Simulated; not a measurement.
**CH2AlFOSeSi: geometry optimisation**

Computed with an electronic-structure code. Level: RKS PBE-D4/def2-SVPD.

### 1 The system as given

SMILES `O=[C]1[AlH][Se][SiH]1F`, 8 atoms, charge 0, spin multiplicity 1.

Atoms are counted from 1 here; the program's logs count them from 0.

Bond lengths: O1–C2 1.211 Å, C2–Al3 2.074 Å, C2–Si5 1.999 Å, Al3–Se4 2.360 Å, Al3–H7 1.596 Å, Se4–Si5 2.302 Å, Si5–F6 1.659 Å, Si5–H8 1.504 Å. Angles: O1–C2–Al3 136.9°, O1–C2–Si5 127.8°, Al3–C2–Si5 95.3°, C2–Al3–Se4 90.3°, C2–Al3–H7 143.8°, Se4–Al3–H7 125.7°, Al3–Se4–Si5 80.4°, C2–Si5–Se4 93.9°, C2–Si5–F6 112.4°, C2–Si5–H8 119.6°, Se4–Si5–F6 111.9°, Se4–Si5–H8 113.4°, F6–Si5–H8 105.6°.

As a file:

```xyz
8
CH2AlFOSeSi
O    -0.40688   -1.02305    2.04157
C    -0.04359   -0.57441    0.97649
Al    1.68453   -0.60538   -0.17005
Se    0.64577    0.75456   -1.79580
Si   -1.08643    0.56548   -0.29211
F    -1.49628    2.03176    0.36624
H     3.14713   -1.23565   -0.27924
H    -2.35214    0.02969   -0.90280
```

### 2 Relaxation

The input, input.yaml:

```yaml
crystal:
  periodic: [false, false, false]
  atoms:
    - { symbol: O, position_ang: [-0.406882, -1.023049, 2.041572] }
    - { symbol: C, position_ang: [-0.043589, -0.574411, 0.976488] }
    - { symbol: Al, position_ang: [1.684529, -0.605384, -0.170047] }
    - { symbol: Se, position_ang: [0.645765, 0.754556, -1.795798] }
    - { symbol: Si, position_ang: [-1.08643, 0.565484, -0.292114] }
    - { symbol: F, position_ang: [-1.496281, 2.03176, 0.366239] }
    - { symbol: H, position_ang: [3.147131, -1.235647, -0.279236] }
    - { symbol: H, position_ang: [-2.352143, 0.029692, -0.902804] }
basis:
  gaussian: { orbitals: def2-SVPD }
hamiltonian:
  xc: pbe
  dispersion: d4
output:
  forces: true
relax:
  f_tol: 0.003
  max_steps: 120
```

The run is started by

```console
$ dft run input.yaml --threads 1 --pin off --max-ram 2560MiB --backend cpu --events-out ev --progress --plain --runs-dir out
```

What time and memory should one allow on 1 thread of Arm Neoverse V2, shared host?

About 96 s, with a peak of 0.26 GiB.
